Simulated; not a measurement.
# SiTe2 (CdCl2 (3R octahedral) bulk): from bands to localised orbitals, part 2 of 4

Where do the localised orbitals of SiTe2 (CdCl2 (3R octahedral) bulk) sit, how far are they spread, and how do the settings change that? Plan: PBE, anion s p, 6×6×6; PBE, anion s p, 4×4×4; PBE, anion s p, 8×8×8; PBE, anion p, 6×6×6; PBE, all s p, disentangled, 6×6×6; PBE, cation s and anion p, disentangled, 6×6×6; r2SCAN, anion s p, 6×6×6; r2SCAN, all s p, disentangled, 6×6×6; r2SCAN, anion p, 6×6×6 (level, trial orbitals, Wannier mesh).

Plane waves, PAW; no spin-orbit coupling unless a run is so named. The steps go on from the part before.

**5. PBE, anion p, 6×6×6**

File input.yaml:

```yaml
crystal:
  lattice:
    - [1.8876949122, 1.0898611658, 6.8791868388]
    - [-1.8876949122, 1.0898611658, 6.8791868388]
    - [0.0, -2.1797223313, 6.8791868388]
  atoms:
    - { symbol: Si, position: [0.0, 0.0, 0.0] }
    - { symbol: Te, position: [0.2551965242, 0.2551965242, 0.2551965242] }
    - { symbol: Te, position: [0.7448034758, 0.7448034758, 0.7448034758] }
kpoints:
  mp_grid: { grid: [6, 6, 6] }
  band_path:
    path:
      - [[0.0, 0.0, 0.0], [0.5, 0.5, 0.5], [0.8166002148311, 0.1833997851689, 0.5]]
      - [[0.5, -0.1833997851689, 0.1833997851689], [0.5, -2.324262611655e-17, -1.579800126593e-16], [0.0, 0.0, 0.0], [0.3416998925844, -0.3416998925844, -9.414288104977e-18]]
      - [[0.6583001074156, 1.859927059029e-16, 0.3416998925844], [0.5, -4.040343280141e-18, 0.5], [0.0, 0.0, 0.0]]
    npoints: 10
hamiltonian:
  xc: pbe
scf:
  occupations: { method: fermi_dirac, width: 0.02 }
  n_extra_bands: 6
output:
  forces: false
  stress: false
  eigenvalues: true
  wannier:
    kmesh: [6, 6, 6]
    projections: [{ species: Te, l: p, shell: 5 }]
    minimise: true
    write_hr: true
    conv_tol: 1.0e-08
    max_iter: 3000
```

The run is started by

```
dft run input.yaml --threads 4 --pin off --max-ram 3686MiB --backend cpu --events-out ev --progress --plain --runs-dir out
```

The program printed:

```text
Warning: RAYON_NUM_THREADS=4 ignored (pool sized by the plan → 4); use --threads N
basis.fft_grid_basis auto: the FFT boxes are laid along the combinations [[1, 0, -1], [0, 1, -1], [0, 0, 1]] of the cell's own vectors, 3.775, 3.775 and 7.216 Å long. The dense box has 27×27×50 points. Along the cell's own vectors, as sized, it would have 50×50×50, 3.43 times as many. Of the 12 symmetry operations that the crystal satisfies within crystal.symmetry.tolerance (time reversal apart; of a slab, those that keep its plane) the dense box along the cell's own vectors carries 12, and the one as laid loses 8 of those. basis.fft_grid_basis: typed keeps the cell's own vectors: state it where this run's energies or levels are differenced outside the engine with another run's, or held beside a run that keeps those vectors.
scf.n_extra_bands = 6 over 18 filled bands (N_el = 36.0): the run solves 24 bands
Engine: dft, aarch64-unknown-linux-gnu
Pseudopotentials: kind: paw
Pseudopotential: Si, paw, valence charge 4, recommended cutoff 420 eV (normal), Si.paw
Pseudopotential: Te, paw, valence charge 16, recommended cutoff 420 eV (normal), Te.paw
Functional definition: PBE
  parameter kappa = 0.804
  parameter beta = 0.06672455060314922
  exchange = pbe_x(kappa = kappa, mu = beta*pi^2/3)
  correlation = pbe_c(beta = beta)
Crystal: 3 atoms, lattice volume = 84.916 Å³
Basis set: ecut = 420 eV, 1661 PW (Γ), FFT grids on a1−a3, a2−a3, a3
Bands: 24, of which v1, the nominal top of the filled ones, is band 18 counted from 1 (17 counted from 0)
Symmetry: 12 space group operations
Space group: R-3m (ITA 166), of the structure as read, at distance tolerance 4.4e-5 Å
k-points: 32 of 216
Non-local potential: Si, projectors of the file, l = 0: 2, l = 1: 2, l = 2: 2
Non-local potential: Te, projectors of the file, l = 0: 2, l = 1: 2, l = 2: 2, l = 3: 2
PAW form: soft (Blöchl's): semilocal exchange-correlation on the pseudo side does not see the compensation charge
PAW one-centre angular grid: Si, 110 points (default); XC on 64 Gauss nodes
PAW one-centre angular grid: Te, 590 points (default); XC on 64 Gauss nodes
Initial density: superposition of atomic densities (neutral atoms: chi_scale 0, normalization atom), corrected by the library's trained network
Initial wavefunctions: pseudopotential atomic-orbital guess
Functional: x = pbe(κ = 0.804, μ = 0.2195149727645171), c = pbe(β = 0.06672455060314922)
SCF iter   1: F=—  HF=-14595.564546 eV  |F-HF|=—  |Δ(HF+E_count)|=         —  Δρ=2.40e-3  dr2=7.76e-3  ethr=1.77e-3  ⟨swp⟩=7.4  Hψ=4051  notcnv=0  defer=1
preconditioner: auto → LDOS  [insulator: Δε(μ)=0.055 eV  Ē_g=9.495 eV  σ=0.020 eV  W_gap=0.59  n_scr=22 (ndim 8)  ℏωp=16.1 eV  f_vac=0.028  D(μ)=1.56/eV (n_scr^D=2)  ε∞_Penn≈3.9  β→1.0]
SCF iter   2: F=—  HF=-14595.563230 eV  |F-HF|=—  |Δ(HF+E_count)|=   1.32e-3  Δρ=6.85e-4  dr2=3.67e-4  ethr=2.15e-5  ⟨swp⟩=3.5  Hψ=1771  notcnv=0  defer=42
SCF iter   3: F=—  HF=-14595.563185 eV  |F-HF|=—  |Δ(HF+E_count)|=   4.54e-5  Δρ=2.49e-4  dr2=5.23e-5  ethr=1.02e-6  ⟨swp⟩=2.0  Hψ=1305  notcnv=0  defer=42
SCF iter   4: F=—  HF=-14595.563168 eV  |F-HF|=—  |Δ(HF+E_count)|=   1.69e-5  Δρ=8.27e-5  dr2=7.15e-6  ethr=1.45e-7  ⟨swp⟩=2.0  Hψ=1305  notcnv=0  defer=42
SCF iter   5: F=—  HF=-14595.563167 eV  |F-HF|=—  |Δ(HF+E_count)|=   1.01e-6  Δρ=3.40e-5  dr2=1.70e-6  ethr=1.98e-8  ⟨swp⟩=2.0  Hψ=1303  notcnv=0  defer=42
SCF iter   6: F=-14595.563167 eV  HF=-14595.563167 eV  |F-HF|=2.91e-8  |Δ(HF+E_count)|=   2.99e-7  Δρ=8.08e-6  dr2=4.96e-8  ethr=2.78e-10  ⟨swp⟩=6.5  Hψ=2874  notcnv=0
SCF 1 converged in 6 iterations: F = -14595.563167 eV  dr2 = 4.96e-8
NSCF: frozen V_eff on 73 k-points
NSCF: frozen V_eff on 35 k-points
the Wannier pass solved 35 of the 216 points of its mesh, and has the states at the others by symmetry: states obtained by the crystal's operations at points that were solved too leave a residual of 2.58e-13 eV (read by the count's bands and the next), within 8.33e-6 eV
NSCF: frozen V_eff on 35 k-points
the Wannier pass solved 35 of the 216 points of its mesh, and has the states at the others by symmetry: states obtained by the crystal's operations at points that were solved too leave a residual of 2.23e-13 eV (read by the count's bands and the next), within 8.33e-6 eV
SCF converged after 6 iterations
Free energy (F): -14595.563167 eV
Harris-Foulkes:  -14595.563167 eV  (|F-HF|=2.91e-8)
Internal energy: -14595.560803 eV  (E = F + TS)
E sigma→0 (E₀):  -14595.561985 eV
Entropy (-TS):   -0.002364 eV (-0.788 meV/atom)
Fermi energy:    8.398865 eV
--- Per-component energies (eV) ---
  E_band       = -517.695119
  E_kinetic    = 402.266703
  E_local      = -2739.409730  (includes V_loc(G=0)·N_el)
  E_nonlocal   = -595.694781
  E_hartree    = 1716.460763
  E_xc         = -304.045412
  E_vxc        = -255.443923  (∫ρ·V_xc dr)
  E_paw        = -9837.177030  (= ΣΔE_a)
  E_vpaw       = -762.328541  (= ΣTr[D̂ρ^β])
  E_aug_tail   = -0.000400  (compensation charges beyond the density's cutoff)
  E_ewald      = -3237.960915
  E_smearing   = -0.002364  (= −TS)
  E_closure    = -0.000000  (closes the sum)
  Σ components = -14595.563167   (vs F -14595.563167, Δ=0.00e0)
--- Band table (eV; the first three rows and the last of 32) ---
  k-point 0: bands = ["-28.3556", "-28.3556", "-28.3552", "-28.3552", "-28.3009", "-28.3009", "-28.2981", "-28.2981", "-28.2852", "-28.2834", "-5.1863", "-3.1843", "1.7547", "7.4435", "7.7654", "7.7654", "8.2799", "8.2799", "9.3580", "11.5719", "11.6260", "11.6260", "13.4206", "14.9115"]
  k-point 1: bands = ["-28.3556", "-28.3552", "-28.3533", "-28.3530", "-28.3017", "-28.3012", "-28.2992", "-28.2983", "-28.2839", "-28.2823", "-4.8445", "-2.9486", "1.9251", "5.3285", "6.6258", "6.8129", "7.5148", "8.4241", "10.0958", "11.5740", "12.1472", "12.8143", "13.6007", "14.5559"]
  k-point 2: bands = ["-28.3558", "-28.3552", "-28.3489", "-28.3486", "-28.3032", "-28.3017", "-28.3011", "-28.2987", "-28.2812", "-28.2802", "-3.8801", "-2.4432", "1.4389", "3.6371", "4.8797", "5.9026", "7.1590", "7.9236", "8.6513", "11.4776", "12.7238", "12.9601", "13.6020", "15.5821"]
  k-point 31: bands = ["-28.3556", "-28.3556", "-28.3553", "-28.3553", "-28.3005", "-28.3005", "-28.2986", "-28.2986", "-28.2847", "-28.2839", "-5.0896", "-3.4455", "2.6514", "5.5732", "7.7076", "7.7076", "8.3602", "8.3602", "10.2536", "11.4139", "11.5889", "11.5889", "15.0296", "15.0296"]
Wannier search: line search 1 of at most 3000: gauge-dependent spread (as the search counts it) 0.8120725 Å², largest recent change 1.2e-1 Å² and fall left 1.7e-4 Å² against conv_tol 1.0e-8 Å², 0 stops escaped
```

It took 5.4 s on 4 threads of Arm Neoverse V1, shared host; peak memory 0.45 GiB.

wannier.win, as written (k points left out):

```
! dft wannier90 interface
! projections by site (counted from 0) and shell: 1 5P, 2 5P
! states of the run's bands (counted from 1): combinations of 13-19
! their least projectability: 0.5688
num_bands = 6
num_wann  = 6
num_iter  = 2000
conv_tol = 1e-8
conv_window = 5
guiding_centres = true
write_hr = true

begin unit_cell_cart
Ang
  1.8876949121943216  1.0898611657532784  6.879186838792078
  -1.8876949121943216  1.0898611657532784  6.879186838792078
  0.0  -2.179722331356557  6.879186838815843
end unit_cell_cart

begin atoms_frac
Si  0.0  0.0  0.0
Te  0.2551965242  0.2551965242  0.2551965242
Te  0.7448034758  0.7448034758  0.7448034758
end atoms_frac

mp_grid = 6 6 6
```

wannier.win names the bands that the functions span: combinations of 13-19 (counted from 1; 18 are filled by count, though the bands overlap). Combinations are drawn from entangled bands, so such a model needn't follow any one band.

The head of wannier.spreads.toml:

```toml
omega_i_ang2 = 19.81916243622453
omega_d_ang2 = 0.02496764983254731
omega_od_ang2 = 0.7424565195480891
omega_total_ang2 = 20.586586605605167
least_projectability = 0.5688006306300643
b_vectors_match_mmn = true
n_iter = 28
converged = true
rejected_fitted_steps = 1
```

The functions (centres in Å, on-site energies from the highest level of the last filled band):

| n | x | y | z | spread (Å²) | on-site (eV) | nearest atoms | distance (Å) |
| --- | --- | --- | --- | --- | --- | --- | --- |
| 1 | 0.173 | 0.100 | 5.498 | 3.431 | -3.043 | Te2 | 0.31 |
| 2 | -0.173 | 0.100 | 5.498 | 3.431 | -3.043 | Te2 | 0.31 |
| 3 | 0.000 | -0.200 | 5.498 | 3.431 | -3.043 | Te2 | 0.31 |
| 4 | 0.173 | -0.100 | 15.139 | 3.431 | -3.043 | Te3 | 0.31 |
| 5 | -0.173 | -0.100 | 15.139 | 3.431 | -3.043 | Te3 | 0.31 |
| 6 | 0.000 | 0.200 | 15.139 | 3.431 | -3.043 | Te3 | 0.31 |

The largest hoppings ⟨m, 0|H|n, R⟩, one of each Hermitian pair (signs follow the phases of the functions):

| m | n | R | distance (Å) | t (eV) |
| --- | --- | --- | --- | --- |
| 1 | 3 | 1 0 -1 | 3.43 | 0.553 |
| 6 | 4 | 0 1 -1 | 3.43 | 0.553 |
| 1 | 2 | 1 -1 0 | 3.43 | 0.553 |
| 4 | 5 | 1 -1 0 | 3.43 | -0.553 |
| 6 | 5 | 1 0 -1 | 3.43 | 0.553 |
| 2 | 3 | 0 1 -1 | 3.43 | -0.553 |
| 5 | 2 | 0 0 1 | 3.40 | -0.551 |
| 5 | 3 | 0 1 0 | 3.40 | -0.551 |

Interpolated bands at the corners of the path, eV from the highest level of the last filled band:

| point | e1 | e2 | e3 | e4 | e5 | e6 |
| --- | --- | --- | --- | --- | --- | --- |
| Γ | -6.67 | -1.13 | -0.80 | -0.80 | -0.29 | -0.29 |
| T | -5.56 | -3.00 | -0.86 | -0.86 | -0.21 | -0.21 |
| H_2 | -6.80 | -5.04 | -4.69 | -4.39 | -1.73 | -1.70 |
| H_0 | -6.80 | -5.04 | -4.69 | -4.39 | -1.73 | -1.70 |
| L | -6.39 | -5.61 | -3.33 | -2.99 | -2.25 | -0.91 |
| Γ | -6.67 | -1.13 | -0.80 | -0.80 | -0.29 | -0.29 |
| S_0 | -6.83 | -4.90 | -4.83 | -4.43 | -1.78 | -1.67 |
| S_2 | -6.83 | -4.90 | -4.83 | -4.43 | -1.78 | -1.67 |
| F | -5.79 | -5.77 | -3.16 | -3.07 | -0.92 | -0.67 |
| Γ | -6.67 | -1.13 | -0.80 | -0.80 | -0.29 | -0.29 |

Along the path each interpolated band stays within 1.75, 0.52, 0.73, 0.59, 0.15, 0.16 eV of the nearest computed level, from the lowest band up.

Misses of an eV or more mean that the model does not follow those bands.

**6. PBE, all s p, disentangled, 6×6×6**

input.yaml: that of step 5 with these lines changed.

```diff
@@ -21,3 +21,3 @@
   occupations: { method: fermi_dirac, width: 0.02 }
-  n_extra_bands: 6
+  n_extra_bands: 12
 output:
@@ -28,3 +28,7 @@
     kmesh: [6, 6, 6]
-    projections: [{ species: Te, l: p, shell: 5 }]
+    projections:
+      - { species: Te, l: s, shell: 5 }
+      - { species: Te, l: p, shell: 5 }
+      - { species: Si, l: s, shell: 3 }
+      - { species: Si, l: p, shell: 3 }
     minimise: true
@@ -33 +37,2 @@
     max_iter: 3000
+    disentanglement: { window: [-17.43, 24.57], frozen_window: [0.57, 10.07] }
```

The run is started by

```
dft run input.yaml --threads 4 --pin off --max-ram 3686MiB --backend cpu --events-out ev --progress --plain --runs-dir out
```

The program printed:

```text
Warning: RAYON_NUM_THREADS=4 ignored (pool sized by the plan → 4); use --threads N
basis.fft_grid_basis auto: the FFT boxes are laid along the combinations [[1, 0, -1], [0, 1, -1], [0, 0, 1]] of the cell's own vectors, 3.775, 3.775 and 7.216 Å long. The dense box has 27×27×50 points. Along the cell's own vectors, as sized, it would have 50×50×50, 3.43 times as many. Of the 12 symmetry operations that the crystal satisfies within crystal.symmetry.tolerance (time reversal apart; of a slab, those that keep its plane) the dense box along the cell's own vectors carries 12, and the one as laid loses 8 of those. basis.fft_grid_basis: typed keeps the cell's own vectors: state it where this run's energies or levels are differenced outside the engine with another run's, or held beside a run that keeps those vectors.
scf.n_extra_bands = 12 over 18 filled bands (N_el = 36.0): the run solves 30 bands
Engine: dft, aarch64-unknown-linux-gnu
Pseudopotentials: kind: paw
Pseudopotential: Si, paw, valence charge 4, recommended cutoff 420 eV (normal), Si.paw
Pseudopotential: Te, paw, valence charge 16, recommended cutoff 420 eV (normal), Te.paw
Functional definition: PBE
  parameter kappa = 0.804
  parameter beta = 0.06672455060314922
  exchange = pbe_x(kappa = kappa, mu = beta*pi^2/3)
  correlation = pbe_c(beta = beta)
Crystal: 3 atoms, lattice volume = 84.916 Å³
Basis set: ecut = 420 eV, 1661 PW (Γ), FFT grids on a1−a3, a2−a3, a3
Bands: 30, of which v1, the nominal top of the filled ones, is band 18 counted from 1 (17 counted from 0)
Symmetry: 12 space group operations
Space group: R-3m (ITA 166), of the structure as read, at distance tolerance 4.4e-5 Å
k-points: 32 of 216
Non-local potential: Si, projectors of the file, l = 0: 2, l = 1: 2, l = 2: 2
Non-local potential: Te, projectors of the file, l = 0: 2, l = 1: 2, l = 2: 2, l = 3: 2
PAW form: soft (Blöchl's): semilocal exchange-correlation on the pseudo side does not see the compensation charge
PAW one-centre angular grid: Si, 110 points (default); XC on 64 Gauss nodes
PAW one-centre angular grid: Te, 590 points (default); XC on 64 Gauss nodes
Initial density: superposition of atomic densities (neutral atoms: chi_scale 0, normalization atom), corrected by the library's trained network
Initial wavefunctions: pseudopotential atomic-orbital guess
Functional: x = pbe(κ = 0.804, μ = 0.2195149727645171), c = pbe(β = 0.06672455060314922)
SCF iter   1: F=—  HF=-14595.564374 eV  |F-HF|=—  |Δ(HF+E_count)|=         —  Δρ=2.38e-3  dr2=7.61e-3  ethr=1.77e-3  ⟨swp⟩=6.8  Hψ=4975  notcnv=0  defer=47
preconditioner: auto → LDOS  [insulator: Δε(μ)=0.055 eV  Ē_g=12.315 eV  σ=0.020 eV  W_gap=0.59  n_scr=22 (ndim 8)  ℏωp=16.1 eV  f_vac=0.028  D(μ)=1.56/eV (n_scr^D=2)  ε∞_Penn≈2.7  β→1.0]
SCF iter   2: F=—  HF=-14595.563220 eV  |F-HF|=—  |Δ(HF+E_count)|=   1.15e-3  Δρ=6.65e-4  dr2=3.62e-4  ethr=2.12e-5  ⟨swp⟩=3.1  Hψ=1928  notcnv=0  defer=218
SCF iter   3: F=—  HF=-14595.563186 eV  |F-HF|=—  |Δ(HF+E_count)|=   3.41e-5  Δρ=2.58e-4  dr2=6.06e-5  ethr=1.01e-6  ⟨swp⟩=2.0  Hψ=1321  notcnv=0  defer=218
SCF iter   4: F=—  HF=-14595.563169 eV  |F-HF|=—  |Δ(HF+E_count)|=   1.75e-5  Δρ=9.41e-5  dr2=8.57e-6  ethr=1.68e-7  ⟨swp⟩=2.0  Hψ=1321  notcnv=0  defer=218
SCF iter   5: F=—  HF=-14595.563167 eV  |F-HF|=—  |Δ(HF+E_count)|=   1.87e-6  Δρ=3.60e-5  dr2=2.07e-6  ethr=2.38e-8  ⟨swp⟩=2.0  Hψ=1303  notcnv=0  defer=218
SCF iter   6: F=-14595.563167 eV  HF=-14595.563167 eV  |F-HF|=3.44e-8  |Δ(HF+E_count)|=   3.58e-7  Δρ=8.65e-6  dr2=4.78e-8  ethr=2.78e-10  ⟨swp⟩=7.8  Hψ=4608  notcnv=0
SCF 1 converged in 6 iterations: F = -14595.563167 eV  dr2 = 4.78e-8
NSCF: frozen V_eff on 73 k-points
NSCF: frozen V_eff on 35 k-points
the Wannier pass solved 35 of the 216 points of its mesh, and has the states at the others by symmetry: states obtained by the crystal's operations at points that were solved too leave a residual of 3.22e-13 eV (read by the count's bands and the next), within 8.33e-6 eV
NSCF: frozen V_eff on 35 k-points
the Wannier pass solved 35 of the 216 points of its mesh, and has the states at the others by symmetry: states obtained by the crystal's operations at points that were solved too leave a residual of 3.44e-13 eV (read by the count's bands and the next), within 8.33e-6 eV
NSCF: frozen V_eff on 35 k-points
the Wannier pass solved 35 of the 216 points of its mesh, and has the states at the others by symmetry: states obtained by the crystal's operations at points that were solved too leave a residual of 7.84e-13 eV (read by the count's bands and the next), within 8.33e-6 eV
SCF converged after 6 iterations
Free energy (F): -14595.563167 eV
Harris-Foulkes:  -14595.563167 eV  (|F-HF|=3.44e-8)
Internal energy: -14595.560803 eV  (E = F + TS)
E sigma→0 (E₀):  -14595.561985 eV
Entropy (-TS):   -0.002364 eV (-0.788 meV/atom)
Fermi energy:    8.398859 eV
--- Per-component energies (eV) ---
  E_band       = -517.695879
  E_kinetic    = 402.266644
  E_local      = -2739.410252  (includes V_loc(G=0)·N_el)
  E_nonlocal   = -595.694679
  E_hartree    = 1716.461310
  E_xc         = -304.045406
  E_vxc        = -255.443906  (∫ρ·V_xc dr)
  E_paw        = -9837.177104  (= ΣΔE_a)
  E_vpaw       = -762.328983  (= ΣTr[D̂ρ^β])
  E_aug_tail   = -0.000400  (compensation charges beyond the density's cutoff)
  E_ewald      = -3237.960915
  E_smearing   = -0.002364  (= −TS)
  E_closure    = 0.000000  (closes the sum)
  Σ components = -14595.563167   (vs F -14595.563167, Δ=0.00e0)
--- Band table (eV; the first three rows and the last of 32) ---
  k-point 0: bands = ["-28.3556", "-28.3556", "-28.3553", "-28.3553", "-28.3010", "-28.3010", "-28.2982", "-28.2982", "-28.2853", "-28.2834", "-5.1863", "-3.1843", "1.7547", "7.4435", "7.7654", "7.7654", "8.2799", "8.2799", "9.3580", "11.5719", "11.6260", "11.6260", "13.4206", "14.9115", "14.9115", "16.5665", "16.8413", "17.9502", "17.9502", "18.1999"]
  k-point 1: bands = ["-28.3557", "-28.3552", "-28.3534", "-28.3531", "-28.3017", "-28.3012", "-28.2992", "-28.2984", "-28.2840", "-28.2823", "-4.8445", "-2.9486", "1.9251", "5.3285", "6.6257", "6.8129", "7.5148", "8.4241", "10.0958", "11.5739", "12.1472", "12.8143", "13.6007", "14.5559", "15.7602", "15.9854", "17.2985", "17.7102", "17.7828", "19.4552"]
  k-point 2: bands = ["-28.3558", "-28.3552", "-28.3489", "-28.3487", "-28.3032", "-28.3017", "-28.3012", "-28.2988", "-28.2812", "-28.2802", "-3.8801", "-2.4432", "1.4389", "3.6371", "4.8797", "5.9026", "7.1590", "7.9236", "8.6513", "11.4776", "12.7238", "12.9600", "13.6020", "15.5821", "16.6361", "17.3401", "17.7721", "17.9823", "18.2597", "19.2075"]
  k-point 31: bands = ["-28.3556", "-28.3556", "-28.3553", "-28.3553", "-28.3005", "-28.3005", "-28.2986", "-28.2986", "-28.2848", "-28.2839", "-5.0896", "-3.4455", "2.6514", "5.5733", "7.7076", "7.7076", "8.3601", "8.3601", "10.2536", "11.4139", "11.5889", "11.5889", "15.0296", "15.0296", "15.2151", "15.8399", "17.3214", "17.3899", "17.6876", "17.6876"]
Wannier search: line search 1 of at most 3000: gauge-dependent spread (as the search counts it) 8.0755435 Å², largest recent change 1.9e0 Å² and fall left 3.1e-3 Å² against conv_tol 1.0e-8 Å², 0 stops escaped
```

Run time: 18 s. Hardware: 4 threads of Arm Neoverse V1, shared host; peak memory 0.72 GiB.

The windows are typed on the program's own energy scale, on which the last band filled by count tops at 8.57 eV (the bands overlap, so it is not filled everywhere).

The head of wannier.spreads.toml:

```toml
omega_i_ang2 = 16.55186614223021
omega_d_ang2 = 0.033447132831104474
omega_od_ang2 = 3.7215870757525327
omega_total_ang2 = 20.306900350813848
least_projectability = 0.8893331939264306
b_vectors_match_mmn = true
n_iter = 54
converged = true
rejected_fitted_steps = 2
dis_converged = true
dis_n_iter = 302
dis_n_moved = 0
dis_level_miss = 0.004993700855056401
```

The functions (centres in Å, on-site energies from the highest level of the last filled band):

| n | x | y | z | spread (Å²) | on-site (eV) | nearest atoms | distance (Å) |
| --- | --- | --- | --- | --- | --- | --- | --- |
| 1 | 0.000 | 0.000 | 5.847 | 1.680 | -3.315 | Te2 | 0.58 |
| 2 | 0.000 | 0.000 | 14.790 | 1.673 | -3.372 | Te3 | 0.58 |
| 3 | 0.553 | -0.319 | 5.027 | 1.763 | -3.221 | Te2 | 0.68 |
| 4 | -0.553 | -0.319 | 5.027 | 1.763 | -3.221 | Te2 | 0.68 |
| 5 | 0.000 | 0.638 | 5.027 | 1.763 | -3.221 | Te2 | 0.68 |
| 6 | -0.553 | 0.319 | 15.610 | 1.765 | -3.216 | Te3 | 0.68 |
| 7 | 0.553 | 0.319 | 15.610 | 1.765 | -3.216 | Te3 | 0.68 |
| 8 | 0.000 | -0.638 | 15.610 | 1.765 | -3.216 | Te3 | 0.68 |
| 9 | -0.463 | -0.267 | -0.192 | 1.607 | -0.963 | Si1 | 0.57 |
| 10 | 0.000 | 0.000 | 0.575 | 1.550 | -1.125 | Si1 | 0.57 |
| 11 | 0.463 | -0.267 | -0.192 | 1.607 | -0.963 | Si1 | 0.57 |
| 12 | 0.000 | 0.535 | -0.192 | 1.607 | -0.963 | Si1 | 0.57 |

The largest hoppings ⟨m, 0|H|n, R⟩, one of each Hermitian pair (signs follow the phases of the functions):

| m | n | R | distance (Å) | t (eV) |
| --- | --- | --- | --- | --- |
| 1 | 11 | 0 1 0 | 1.85 | -2.544 |
| 1 | 12 | 0 0 1 | 1.85 | -2.544 |
| 1 | 9 | 1 0 0 | 1.85 | -2.544 |
| 1 | 3 | 0 0 0 | 1.04 | 2.490 |
| 1 | 4 | 0 0 0 | 1.04 | 2.490 |
| 1 | 5 | 0 0 0 | 1.04 | -2.490 |
| 2 | 8 | 0 0 0 | 1.04 | 2.490 |
| 2 | 7 | 0 0 0 | 1.04 | -2.490 |

Interpolated bands at the corners of the path, eV from the highest level of the last filled band (the lowest 4 left out):

| point | e5 | e6 | e7 | e8 | e9 | e10 | e11 | e12 |
| --- | --- | --- | --- | --- | --- | --- | --- | --- |
| Γ | -0.80 | -0.80 | -0.29 | -0.29 | 0.79 | 3.19 | 3.19 | 3.76 |
| T | -0.86 | -0.86 | -0.21 | -0.21 | 1.75 | 3.11 | 3.11 | 3.41 |
| H_2 | -4.67 | -4.38 | -1.73 | -1.66 | 0.36 | 3.85 | 5.13 | 5.22 |
| H_0 | -4.67 | -4.38 | -1.73 | -1.66 | 0.36 | 3.85 | 5.13 | 5.22 |
| L | -3.33 | -2.99 | -2.27 | -0.91 | -0.43 | 3.00 | 4.68 | 6.31 |
| Γ | -0.80 | -0.80 | -0.29 | -0.29 | 0.79 | 3.19 | 3.19 | 3.76 |
| S_0 | -4.83 | -4.43 | -1.77 | -1.67 | 0.40 | 4.38 | 4.48 | 5.36 |
| S_2 | -4.83 | -4.43 | -1.77 | -1.67 | 0.40 | 4.38 | 4.48 | 5.36 |
| F | -3.16 | -3.07 | -1.30 | -0.88 | -0.67 | 3.76 | 4.35 | 5.17 |
| Γ | -0.80 | -0.80 | -0.29 | -0.29 | 0.79 | 3.19 | 3.19 | 3.76 |

Along the path each interpolated band stays within 0.23, 0.15, 0.01, 0.03, 0.03, 0.02, 0.02, 0.03, 0.07, 0.83, 0.82, 1.49 eV of the nearest computed level, from the lowest band up; bands outside the frozen window needn't match, and between the mesh's points a coarse mesh lets the others stray too.

Misses of an eV or more mean that the model does not follow those bands.

(Part 2 of 4 ends here.)
